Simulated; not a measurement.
# K2SnHgTe4: bonding charge in real space

For K2SnHgTe4 at its listed geometry, this session asks how the density differs from that of free atoms, which states sit where, how charge passes between sublattices and how compression changes the bonding charge.

Method: DFT r2SCAN, scalar-relativistic, plane waves, PAW.

## (1) The starting structure

It takes space group I-42m (No. 121, tetragonal). Conventional cell: a = 8.787 Å, b = 8.787 Å, c = 7.472 Å, α = 90.00°, β = 90.00°, γ = 90.00°. Around K (site symmetry 222) lie 8 Te at 3.70 to 3.79 Å and 2 K at 3.74 Å. Sn (site symmetry -42m) is surrounded by 4 Te at 2.81 Å. Around Hg (site symmetry -42m) lie 4 Te at 2.93 Å. Te (site symmetry m) has 1 Sn at 2.81 Å and 1 Hg at 2.93 Å and 4 K at 3.70 to 3.79 Å in its first shell of neighbours.

Coordinates:

```cif
data_structure
_symmetry_space_group_name_H-M 'I-42m'
_symmetry_Int_Tables_number 121
_cell_length_a 8.7871
_cell_length_b 8.7871
_cell_length_c 7.4717
_cell_angle_alpha 90.000
_cell_angle_beta 90.000
_cell_angle_gamma 90.000
_cell_volume 576.91
loop_
_atom_site_label
_atom_site_type_symbol
_atom_site_symmetry_multiplicity
_atom_site_Wyckoff_symbol
_atom_site_fract_x
_atom_site_fract_y
_atom_site_fract_z
_atom_site_occupancy
K1 K 4 c 0.00000 0.50000 0.00000 1
Sn1 Sn 2 a 0.00000 0.00000 0.00000 1
Hg1 Hg 2 b 0.00000 0.00000 0.50000 1
Te1 Te 8 i 0.17537 0.82463 0.76218 1
```

The structure comes from the Materials Project (structure only).

## (2) Self-consistent density

input.yaml reads:

```yaml
crystal:
  lattice:
    - [-4.393529, 4.393529, 3.735838]
    - [4.393529, -4.393529, 3.735838]
    - [4.393529, 4.393529, -3.735838]
  atoms:
    - { symbol: K, position: [0.5, 0.0, 0.5] }
    - { symbol: K, position: [0.0, 0.5, 0.5] }
    - { symbol: Sn, position: [0.0, 0.0, 0.0] }
    - { symbol: Hg, position: [0.5, 0.5, 0.0] }
    - { symbol: Te, position: [0.586807, 0.937555, 0.0] }
    - { symbol: Te, position: [0.937555, 0.586807, 0.0] }
    - { symbol: Te, position: [0.062445, 0.062445, 0.649252] }
    - { symbol: Te, position: [0.413193, 0.413193, 0.350748] }
basis:
  ecutwfc: 500
  fft_grid_basis: typed
kpoints:
  mp_grid: { grid: [6, 6, 6] }
hamiltonian:
  xc: r2scan
  pseudopotentials: { kind: paw }
scf:
  occupations: { method: gaussian, width: 0.05 }
output:
  forces: true
  stress: true
  eigenvalues: true
  bader: true
  write_density: true
  volumetric_format: npy
  elf: true
```

Started as:

```console
> dft run input.yaml --threads 2 --pin off --max-ram 4096MiB --backend cpu --events-out ev --progress --plain --runs-dir out
```

## (4) Energy-resolved densities and projections

The windows are set from the levels of the base run, in eV from its Fermi level.

Edit input.yaml of step 2 so:

```diff
@@ -24,9 +24,28 @@
   occupations: { method: gaussian, width: 0.05 }
+  n_extra_bands: 8
 output:
   forces: true
-  stress: true
+  stress: false
   eigenvalues: true
-  bader: true
-  write_density: true
+  bader: false
+  write_density: false
   volumetric_format: npy
-  elf: true
+  band_densities:
+    - { e_range: [-0.97, -0.36] }
+    - { e_range: [0.35, 0.96] }
+    - { e_range: [-4.75, -3.28] }
+    - { e_range: [-3.28, -1.82] }
+    - { e_range: [-4.76, -0.34] }
+    - { e_range: [-7.08, -6.15] }
+    - { e_range: [-10.92, -10.41] }
+  dos:
+    e_range: [-30, 8]
+    de: 0.02
+    method: { smearing: { sigma: 0.03, scheme: gaussian } }
+    projected: { site_lists: { Hg: [Hg], K: [K], Sn: [Sn], Te: [Te] } }
+checkpoint:
+  read: start.run
+  write: ck
+  compress: false
+  write_wavefunctions: false
+  write_every: 100000
```

## (5) The crystal without its K atoms

The atoms left keep their places in the same cell.

input.yaml reads:

```yaml
crystal:
  lattice:
    - [-4.393529, 4.393529, 3.735838]
    - [4.393529, -4.393529, 3.735838]
    - [4.393529, 4.393529, -3.735838]
  atoms:
    - { symbol: Sn, position: [0.0, 0.0, 0.0] }
    - { symbol: Hg, position: [0.5, 0.5, 0.0] }
    - { symbol: Te, position: [0.586807, 0.937555, 0.0], spin: 1.0 }
    - { symbol: Te, position: [0.937555, 0.586807, 0.0], spin: 1.0 }
    - { symbol: Te, position: [0.062445, 0.062445, 0.649252], spin: 1.0 }
    - { symbol: Te, position: [0.413193, 0.413193, 0.350748], spin: 1.0 }
magnetization:
  spin_polarized: true
basis:
  ecutwfc: 500
  fft_grid_basis: typed
kpoints:
  mp_grid: { grid: [6, 6, 6] }
hamiltonian:
  xc: r2scan
  pseudopotentials: { kind: paw }
scf:
  occupations: { method: gaussian, width: 0.1 }
output:
  forces: true
  stress: true
  eigenvalues: true
  bader: true
  write_density: true
  volumetric_format: npy
  populations: true
```

## (6) The K sublattice alone

The atoms left keep their places in the same cell.

input.yaml reads:

```yaml
crystal:
  lattice:
    - [-4.393529, 4.393529, 3.735838]
    - [4.393529, -4.393529, 3.735838]
    - [4.393529, 4.393529, -3.735838]
  atoms:
    - { symbol: K, position: [0.5, 0.0, 0.5] }
    - { symbol: K, position: [0.0, 0.5, 0.5] }
basis:
  ecutwfc: 500
  fft_grid_basis: typed
kpoints:
  mp_grid: { grid: [6, 6, 6] }
hamiltonian:
  xc: r2scan
  pseudopotentials: { kind: paw }
scf:
  occupations: { method: gaussian, width: 0.1 }
output:
  forces: true
  stress: true
  eigenvalues: true
  bader: true
  write_density: true
  volumetric_format: npy
```

## (7) The cell at 85 % of its volume

Fractional coordinates and the k mesh are kept.

Edit input.yaml of step 2 so:

```diff
@@ -2,5 +2,5 @@
   lattice:
-    - [-4.393529, 4.393529, 3.735838]
-    - [4.393529, -4.393529, 3.735838]
-    - [4.393529, 4.393529, -3.735838]
+    - [-4.1618504709, 4.1618504709, 3.5388406767]
+    - [4.1618504709, -4.1618504709, 3.5388406767]
+    - [4.1618504709, 4.1618504709, -3.5388406767]
   atoms:
```

(Steps that only read results are left out.)

Before running it: what results should come out? Wanted: gap on the mesh; pressure; Bader charges; the top of the valence band; the bottom of the conduction band; at 85 % volume.

The runs gave:

| quantity | value |
| --- | --- |
| gap on the mesh | 0.73 eV |
| pressure | -0.9 GPa |
| Bader charges | K +0.81, Sn +0.81, Hg +0.20, Te -0.66 e |
| the top of the valence band | Te 5p (95 %) |
| the bottom of the conduction band | Te 5p (60 %), Sn 5s (20 %) and Hg 6s (10 %) |
| at 85 % volume | 6.3 GPa, gap 0.91 eV, Bader K +0.78, Sn +0.86, Hg +0.13, Te -0.64 e |

**Reading.** Sn–Te (2.81 Å): Δρ is +0.09 e/Å³ at the midpoint, where it peaks: charge gathers in the bond, as in covalent bonding. Hg–Te (2.93 Å): Δρ is +0.05 e/Å³ at the midpoint. Sn–Te goes from 2.81 to 2.66 Å with the volume, and the deformation density at its midpoint from +0.09 to +0.11 e/Å³. Spin-orbit coupling is left out, which matters for the bands of Hg, Te.

These are semilocal Kohn-Sham gaps, which aren't the measured quantity. Such gaps usually fall short of the measured ones; spin-orbit coupling, left out here, narrows gaps with Hg, Te, so the two errors partly cancel.

Cost: 5 timed runs behind this (inputs of 2 to 8 atoms) took 22 s to 8 min of wall time each (median 2.5 min), on 2 threads of Arm Neoverse N1. The hosts were shared, so the times are rough. The program was a development build.
